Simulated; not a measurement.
# Zr2VSe3: what a guessed cell relaxes into, part 4 of 4

The task: take a trial cell of Zr2VSe3 to zero force and stress.

DFT PBE, scalar-relativistic, plane waves, PAW.

## (5) Full relaxation

The end of the coarse run is made exact in the group found at a tolerance of 0.06 Å and reduced to its primitive cell.

The input, input.yaml:

```yaml
crystal:
  lattice:
    - [-2.6010047568, 2.6010047568, 5.1497354127]
    - [2.6010047568, -2.6010047568, 5.1497354127]
    - [2.6010047568, 2.6010047568, -5.1497354127]
  atoms:
    - { symbol: Zr, position: [0.7561617877, 0.7561617877, 0.0] }
    - { symbol: Zr, position: [0.2438382123, 0.2438382123, 0.0] }
    - { symbol: V, position: [0.0, 0.0, 0.0], spin: 0.88 }
    - { symbol: Se, position: [0.5, 0.0, 0.5] }
    - { symbol: Se, position: [0.0, 0.5, 0.5] }
    - { symbol: Se, position: [0.5, 0.5, 0.0] }
basis:
  ecutwfc: 420
kpoints:
  mp_grid: { grid: [10, 10, 10] }
hamiltonian:
  xc: pbe
scf:
  occupations: { method: gaussian, width: 0.1 }
output:
  forces: true
  stress: true
  eigenvalues: true
  populations: true
magnetization:
  spin_polarized: true
relax:
  adjacent_minimum: "off"
  f_tol: 0.01
  max_steps: 80
  cell: { stress_tol: 0.05 }
```

On the command line:

```
> dft run input.yaml --threads 1 --pin off --max-ram 2560MiB --backend cpu --events-out ev --progress --plain --runs-dir out
```

Log:

```text
Warning: RAYON_NUM_THREADS=1 ignored (pool sized by the plan → 1); use --threads N
Engine: dft, x86_64-unknown-linux-gnu
Pseudopotentials: kind: paw
Pseudopotential: Zr, paw, valence charge 12, recommended cutoff 420 eV (normal), Zr.paw
Pseudopotential: V, paw, valence charge 13, recommended cutoff 420 eV (normal), V.paw
Pseudopotential: Se, paw, valence charge 16, recommended cutoff 420 eV (normal), Se.paw
Functional definition: PBE
  parameter kappa = 0.804
  parameter beta = 0.06672455060314922
  exchange = pbe_x(kappa = kappa, mu = beta*pi^2/3)
  correlation = pbe_c(beta = beta)
Crystal: 6 atoms, lattice volume = 139.356 Å³
Basis set: ecut = 420 eV, 2761 PW (Γ), exchange–correlation on 90×90×90 points (8 copies of the dense FFT grid, shifted against one another)
Bands: 52, of which v1, the nominal top of the filled ones, is band 43 counted from 1 (42 counted from 0)
Symmetry: 16 space group operations
Space group: I4/mmm (ITA 139), of the structure as read, at distance tolerance 5.2e-5 Å
Magnetic group: BNS 139.531 (UNI 1191), of the structure as read, at distance tolerance 5.2e-5 Å
k-points: 102 of 1000
Non-local potential: Zr, projectors of the file, l = 0: 3, l = 1: 2, l = 2: 2, l = 3: 2
Non-local potential: V, projectors of the file, l = 0: 3, l = 1: 2, l = 2: 3, l = 3: 1
Non-local potential: Se, projectors of the file, l = 0: 2, l = 1: 2, l = 2: 3, l = 3: 1
PAW form: soft (Blöchl's): semilocal exchange-correlation on the pseudo side does not see the compensation charge
PAW one-centre angular grid: Zr, 590 points (default); XC on 64 Gauss nodes
PAW one-centre angular grid: V, 590 points (default); XC on 64 Gauss nodes
PAW one-centre angular grid: Se, 590 points (default); XC on 64 Gauss nodes
Initial density: superposition of atomic densities (chi_scale 0.1, normalization cell, long waves kept (reshape's long-wave potential 0.02 eV rms))
Starting moments: Σ|m| = 0.88 μB on 1 of 6 sites
Initial wavefunctions: pseudopotential atomic-orbital guess
Functional: x = pbe(κ = 0.804, μ = 0.2195149727645171), c = pbe(β = 0.06672455060314922)
SCF iter   1: F=—  HF=-27697.766602 eV  |F-HF|=—  |Δ(HF+E_count)|=         —  Δρ=7.16e-2 (↑7.10e-2 ↓7.16e-2)  dr2=1.07e2  dr2_m=2.60e-2  M=0.682 μB ∫|m|=0.780 μB  β_m=0.30  ethr=3.10e-3  ⟨swp⟩=5.5  Hψ=32052  notcnv=0
Mixer restart at iter 1: flushing history
preconditioner: auto → Kerker (q_TF=auto, 2.513 Å⁻¹)  [metal: Δε(μ)=0.002 eV  Ē_g=4.962 eV  σ=0.100 eV  W_gap=0.01  n_scr=36 (ndim 8)  ℏωp=17.5 eV  f_vac=0.000  D(μ)=8.40/eV (n_scr^D=92)]
spin=Collinear: Kerker preconditioning applied to the charge; magnetization (m = ρ↑ − ρ↓) channel mixes plain (no charge-response kernel on spin).
SCF iter   2: F=—  HF=-27687.038009 eV  |F-HF|=—  |Δ(HF+E_count)|=    1.07e1  Δρ=3.53e-2 (↑3.35e-2 ↓3.53e-2)  dr2=2.44e1  dr2_m=2.73e-2  M=0.711 μB ∫|m|=0.854 μB  β_m=0.41  ethr=3.10e-3  ⟨swp⟩=3.0  Hψ=19229  notcnv=0  defer=458
SCF iter   3: F=—  HF=-27684.886807 eV  |F-HF|=—  |Δ(HF+E_count)|=    2.15e0  Δρ=1.53e-2 (↑1.46e-2 ↓1.53e-2)  dr2=3.44e0  dr2_m=1.14e-2  M=0.748 μB ∫|m|=0.943 μB  β_m=0.57  ethr=3.10e-3  ⟨swp⟩=3.1  Hψ=20036  notcnv=0  defer=431
SCF iter   4: F=—  HF=-27684.418908 eV  |F-HF|=—  |Δ(HF+E_count)|=   4.68e-1  Δρ=6.69e-3 (↑6.69e-3 ↓6.32e-3)  dr2=2.90e-1  dr2_m=2.48e-3  M=0.803 μB ∫|m|=1.107 μB  β_m=0.74  ethr=3.10e-3  ⟨swp⟩=2.9  Hψ=16564  notcnv=0  defer=408
SCF iter   5: F=—  HF=-27684.417373 eV  |F-HF|=—  |Δ(HF+E_count)|=         —  Δρ=4.30e-3 (↑1.75e-3 ↓4.30e-3)  dr2=4.66e-2  dr2_m=7.07e-3  M=0.900 μB ∫|m|=1.273 μB  β_m=0.74  ethr=3.42e-4  ⟨swp⟩=2.1  Hψ=18670  notcnv=0  defer=418
Mixer restart at iter 5: flushing history
SCF iter   6: F=—  HF=-27684.445957 eV  |F-HF|=—  |Δ(HF+E_count)|=   2.86e-2  Δρ=1.85e-3 (↑1.85e-3 ↓1.60e-3)  dr2=7.32e-3  dr2_m=2.52e-3  M=0.906 μB ∫|m|=1.316 μB  β_m=0.82  ethr=5.48e-5  ⟨swp⟩=2.1  Hψ=19976  notcnv=0  defer=418
SCF iter   7: F=—  HF=-27684.443572 eV  |F-HF|=—  |Δ(HF+E_count)|=   2.39e-3  Δρ=1.02e-3 (↑4.04e-4 ↓1.02e-3)  dr2=4.90e-3  dr2_m=3.19e-4  M=0.898 μB ∫|m|=1.344 μB  β_m=0.88  ethr=8.61e-6  ⟨swp⟩=2.0  Hψ=19376  notcnv=0  defer=418
SCF iter   8: F=—  HF=-27684.442241 eV  |F-HF|=—  |Δ(HF+E_count)|=   1.33e-3  Δρ=8.72e-4 (↑8.72e-4 ↓4.26e-4)  dr2=2.86e-3  dr2_m=7.49e-5  M=0.894 μB ∫|m|=1.383 μB  β_m=0.94  ethr=5.77e-6  ⟨swp⟩=2.2  Hψ=17307  notcnv=0  defer=418
SCF iter   9: F=—  HF=-27684.443387 eV  |F-HF|=—  |Δ(HF+E_count)|=   1.15e-3  Δρ=2.67e-4 (↑2.67e-4 ↓1.35e-4)  dr2=2.59e-4  dr2_m=2.80e-5  M=0.889 μB ∫|m|=1.394 μB  β_m=0.88  ethr=3.37e-6  ⟨swp⟩=2.0  Hψ=15804  notcnv=0  defer=418
SCF iter  10: F=—  HF=-27684.443269 eV  |F-HF|=—  |Δ(HF+E_count)|=   1.18e-4  Δρ=1.47e-4 (↑1.47e-4 ↓6.33e-5)  dr2=5.10e-5  dr2_m=1.07e-5  M=0.885 μB ∫|m|=1.402 μB  β_m=0.93  ethr=3.05e-7  ⟨swp⟩=2.0  Hψ=18720  notcnv=0  defer=418
SCF iter  11: F=—  HF=-27684.443275 eV  |F-HF|=—  |Δ(HF+E_count)|=   6.74e-6  Δρ=4.89e-5 (↑4.89e-5 ↓3.95e-5)  dr2=8.85e-6  dr2_m=1.14e-6  M=0.880 μB ∫|m|=1.410 μB  β_m=0.97  ethr=6.00e-8  ⟨swp⟩=2.1  Hψ=13804  notcnv=0  defer=418
SCF iter  12: F=—  HF=-27684.443280 eV  |F-HF|=—  |Δ(HF+E_count)|=   5.08e-6  Δρ=1.73e-5 (↑1.73e-5 ↓1.27e-5)  dr2=2.41e-7  dr2_m=2.54e-7  M=0.876 μB ∫|m|=1.415 μB  β_m=0.98  ethr=1.04e-8  ⟨swp⟩=2.1  Hψ=12989  notcnv=0  defer=418
SCF iter  13: F=—  HF=-27684.443282 eV  |F-HF|=—  |Δ(HF+E_count)|=   1.22e-6  Δρ=1.04e-5 (↑1.04e-5 ↓4.57e-6)  dr2=2.21e-7  dr2_m=4.93e-8  M=0.874 μB ∫|m|=1.417 μB  β_m=0.99  ethr=2.84e-10  ⟨swp⟩=2.5  Hψ=19459  notcnv=0  defer=418
SCF iter  14: F=—  HF=-27684.443282 eV  |F-HF|=—  |Δ(HF+E_count)|=   2.03e-7  Δρ=3.61e-6 (↑3.61e-6 ↓1.66e-6)  dr2=3.65e-8  dr2_m=5.40e-9  M=0.873 μB ∫|m|=1.418 μB  β_m=0.91  ethr=2.60e-10  ⟨swp⟩=2.1  Hψ=18775  notcnv=0  defer=418
SCF iter  15: F=-27684.443282 eV  HF=-27684.443282 eV  |F-HF|=4.83e-9  |Δ(HF+E_count)|=   1.16e-8  Δρ=1.22e-6 (↑8.86e-7 ↓1.22e-6)  dr2=5.63e-9  dr2_m=7.30e-10  M=0.873 μB ∫|m|=1.419 μB  ethr=4.29e-11  ⟨swp⟩=8.1  Hψ=43761  notcnv=0
SCF 1 converged in 15 iterations: F = -27684.443282 eV  dr2 = 5.63e-9
relax step   1: F+E_penalty+E_count = -27684.44328184 eV  Δ(F+E_penalty+E_count) = +0.000e0 eV  max|allowed force component| = 1.326e-1 eV/Å  Δτ_max = 0.0000 Å  P = -0.072 GPa  Ω = 139.356 Å³  (15 SCF iters, dr2 threshold 1.00e-7 eV, accepted)
[... 19 lines left out ...]
relax step   2: F+E_penalty+E_count = -27684.45066834 eV  Δ(F+E_penalty+E_count) = -7.386e-3 eV  max|allowed force component| = 1.819e-3 eV/Å  Δτ_max = 0.0206 Å  P = -0.211 GPa  Ω = 139.301 Å³  energy of the carried Pulay correction = +6.873e-6 eV  (9 SCF iters, dr2 threshold 6.00e-7 eV, accepted)
[... 15 lines left out ...]
relax step   3: F+E_penalty+E_count = -27684.45094229 eV  Δ(F+E_penalty+E_count) = -2.739e-4 eV  max|allowed force component| = 9.529e-3 eV/Å  Δτ_max = 0.0001 Å  P = +0.116 GPa  Ω = 138.654 Å³  energy of the carried Pulay correction = +8.768e-5 eV  (9 SCF iters, dr2 threshold 1.99e-7 eV, accepted)
[... 14 lines left out ...]
relax step   4: F+E_penalty+E_count = -27684.45102336 eV  Δ(F+E_penalty+E_count) = -8.107e-5 eV  max|allowed force component| = 6.986e-3 eV/Å  Δτ_max = 0.0006 Å  P = -0.001 GPa  Ω = 138.884 Å³  energy of the carried Pulay correction = +5.897e-5 eV  (9 SCF iters, dr2 threshold 5.07e-8 eV, accepted)
[... 15 lines left out ...]
relax step   5: F+E_penalty+E_count = -27684.45096828 eV  Δ(F+E_penalty+E_count) = +5.508e-5 eV  max|allowed force component| = 6.994e-3 eV/Å  Δτ_max = 0.0000 Å  P = -0.001 GPa  Ω = 138.884 Å³  stress off target by 2.86e-2 GPa  SCF on the basis re-selected at this cell (its energy is not comparable with the rows above)  (10 SCF iters)
basis re-selected at this cell: Δ(F+E_penalty+E_count) = +5.508e-5 eV, ΔP = +0.000 GPa vs the last step (what re-selecting the basis moved, of the pressure what is left beyond the Pulay correction that the steps carried, after the strain that the cell walked since its last selection, with what the two solves' SCF thresholds leave and, on support functions, any second-order correction that the steps lacked; it is no measure of the basis error at this ecutwfc). This SCF's stress stands 2.86e-2 GPa from its target on what of the cell is left free (relax.cell.stress_tol is 5.00e-2 GPa) and its largest allowed force component is 6.99e-3 eV/Å (relax.f_tol is 1.00e-2 eV/Å): within both
SCF converged after 10 iterations
Magnetization: 0.8640 μB (42.9320 up, 42.0680 down)
Absolute magnetization: 1.3753 μB (∫|ρ↑−ρ↓|, with the PAW one-centre terms)
Spin contamination: 0.2050 ħ² per cell (⟨S²⟩ above its minimum at these occupations)
Per-site moments (μB) at R_I (Å): [(-0.056187601900329315, 1.0337466202084997), (-0.05618760190032968, 1.0337466202085006), (0.8462415200657772, 1.0337466202084997), (-0.002465184673144426, 1.0677246942685183), (-0.0024651846731445957, 1.0677246942685183), (0.048846519092501935, 1.0677246942685183)]
Free energy (F): -27684.450968 eV
Harris-Foulkes:  -27684.450968 eV  (|F-HF|=1.46e-11)
Internal energy: -27684.422497 eV  (E = F + TS)
E sigma→0 (E₀):  -27684.436733 eV
Entropy (-TS):   -0.028471 eV (-4.745 meV/atom)
Fermi energy:    11.530809 eV
--- Per-component energies (eV) ---
  E_band       = -1534.772258
  E_kinetic    = 1354.841341
  E_local      = -10675.922846  (includes V_loc(G=0)·N_el)
  E_nonlocal   = -1660.805020
  E_hartree    = 4998.111588
  E_xc         = -762.760266
  E_vxc        = -837.120158  (∫ρ·V_xc dr)
  E_paw        = -12760.820497  (= ΣΔE_a)
  E_vpaw       = 288.012589  (= ΣTr[D̂ρ^β])
  E_aug_tail   = -0.001459  (compensation charges beyond the density's cutoff)
  E_ewald      = -8177.065339
  E_smearing   = -0.028471  (= −TS)
  E_closure    = -0.000000  (closes the sum)
  Σ components = -27684.450968   (vs F -27684.450968, Δ=0.00e0)
--- Forces (eV/Å), atoms counted from 1 ---
  atom   1  Zr     0.00000000     0.00000000     0.00699431
  atom   2  Zr    -0.00000000     0.00000000    -0.00699431
  atom   3  V      0.00000000     0.00000000    -0.00000000
  atom   4  Se    -0.00000000     0.00000000    -0.00000000
  atom   5  Se    -0.00000000    -0.00000000    -0.00000000
  atom   6  Se    -0.00000000    -0.00000000     0.00000000
  max |Σ_I F_I| component: 1.73e-18 eV/Å
--- Stress (GPa, compression-positive) ---
        0.013280      -0.000000      -0.000000
       -0.000000       0.013280       0.000000
       -0.000000       0.000000      -0.028599
  P = ⅓ Tr σ = -0.0007 GPa (-0.007 kbar)
--- Band table (eV; the first three rows and the last of 204) ---
  k-point 0 ↑: bands = ["-52.6575", "-38.0711", "-38.0568", "-37.5432", "-37.5135", "-37.4984", "-37.4974", "-37.4974", "-37.4653", "-37.4397", "-37.4383", "-37.3773", "-37.3773", "-37.3759", "-37.3743", "-37.3735", "-37.3735", "-37.3434", "-26.7824", "-26.7824", "-26.2270", "-16.1511", "-16.1190", "-16.1190", "-16.1082", "-16.0025", "-16.0025", "-4.9059", "-2.1568", "-0.2101", "3.9335", "3.9335", "5.8329", "7.8275", "8.1118", "8.1118", "8.8983", "8.9686", "9.8935", "10.1136", "10.3664", "10.3664", "11.4847", "11.9556", "12.5800", "12.6149", "12.6149", "12.6860", "12.6860", "13.0706", "13.9512", "14.6359"]
[... 3 lines left out ...]
--- Relaxed structure (4 steps of the walk, 4 accepted, 1 SCFs on fresh bases) ---
  F+E_penalty+E_count = -27684.45096828 eV   max|allowed force component| = 6.994e-3 eV/Å   (the final SCF, on the basis selected at the relaxed cell)
  cell:  # Å, volume = 138.8838 Å³
    - [-2.5884235012570143, 2.5884235012570143, 5.182281124410208]
    - [2.5884235012570143, -2.5884235012570143, 5.182281124410208]
    - [2.5884235012570143, 2.5884235012570143, -5.182281124410208]
  atoms:
    - { symbol: Zr, position: [0.7582095266095895, 0.7582095266095895, 1.3180331747706864e-34] }
    - { symbol: Zr, position: [0.24179047339041068, 0.24179047339041068, 7.709117684392516e-35] }
    - { symbol: V, position: [-1.9737704080844026e-21, -1.9737704080844237e-21, -1.9128111349727188e-35] }
    - { symbol: Se, position: [0.5, -1.9737704080844248e-21, 0.5] }
    - { symbol: Se, position: [-1.973770408084402e-21, 0.5, 0.5] }
    - { symbol: Se, position: [0.5000000000000001, 0.5000000000000001, 1.7006174089601152e-35] }
--- Löwdin populations: 6 sites ---
  site symbol       q [e]    m [muB]
     0     Zr     11.7430    -0.1298
     1     Zr     11.7430    -0.1298
     2      V     12.7234     1.0542
     3     Se     16.1903    -0.0043
     4     Se     16.1903    -0.0043
     5     Se     15.9657     0.0618
  spilling = 0.005229 (of n_electrons = 85.000000)
```

Run time: 22 min. Hardware: 1 thread of Intel Xeon at 2.50GHz (Skylake/Cascade Lake), shared host; peak memory 1.2 GiB.

Relaxation path:

| step | energy from step 1 (eV/cell) | largest force component (eV/Å) | pressure (GPa) | volume (Å³) |
| --- | --- | --- | --- | --- |
| 1 | 0.0000 | 0.1326 | -0.07 | 139.36 |
| 2 | -0.0074 | 0.0018 | -0.21 | 139.30 |
| 3 | -0.0077 | 0.0095 | 0.12 | 138.65 |
| 4 | -0.0077 | 0.0070 | 0.00 | 138.88 |
| 5 | -0.0077 | 0.0070 | 0.00 | 138.88 |

Step 1 is the start. Step 5 repeats the geometry before it on a plane-wave basis chosen anew for that cell, so its energy need not be comparable with the rows above.

Lengths and angles in the start's conventional setting:

|  | before | after | change |
| --- | --- | --- | --- |
| a (Å) | 5.202 | 5.177 | -0.5 % |
| b (Å) | 5.202 | 5.177 | -0.5 % |
| c (Å) | 10.299 | 10.365 | +0.6 % |
| volume (Å³/atom) | 23.23 | 23.15 | -0.3 % |
| shortest distance (Å) | 2.511 | 2.506 | -0.2 % |
| space group (0.01 Å) | I4/mmm | I4/mmm | same |

Forces and stress were held to the start's 16 operations: a distortion of lower symmetry was not tested.

By site:

| atom | moment in the atom's sphere (μB) | Löwdin electrons |
| --- | --- | --- |
| Zr1 | -0.06 | 11.74 |
| Zr2 | -0.06 | 11.74 |
| V3 | 0.85 | 12.72 |
| Se4 | 0.00 | 16.19 |
| Se5 | 0.00 | 16.19 |
| Se6 | 0.05 | 15.97 |

The Löwdin counts miss 0.44 of the 85 electrons, which the atomic orbitals do not span, so they are no charges.

## (6) Summary of results

The summary covers parts 1 to 4. Changes of volume or cell count from the first structure of part 1.

| quantity | value |
| --- | --- |
| symmetry at the end (tolerance 0.05 Å) | space group I4/mmm (No. 139) |
| conventional cell | a = 5.177 Å, b = 5.177 Å, c = 10.365 Å, α = 90.00°, β = 90.00°, γ = 90.00° |
| volume | 23.15 Å³/atom |
| energy over the elements | +0.48 eV/atom |
| gap on the mesh | none (metal) |
| total moment | 0.86 μB/cell |

In words: The space group I4/mmm (No. 139) is kept, and the volume per atom shrinks by 2.3 % from the first guess. The formation energy is positive, so the separate elements lie lower. No finished test with a distortion of lower symmetry is shown, so the end may be a saddle point. Where forces pass 15 eV/Å atoms stand far too close, the PAW spheres overlap strongly and those numbers are rough. Other magnetic orders were not searched.
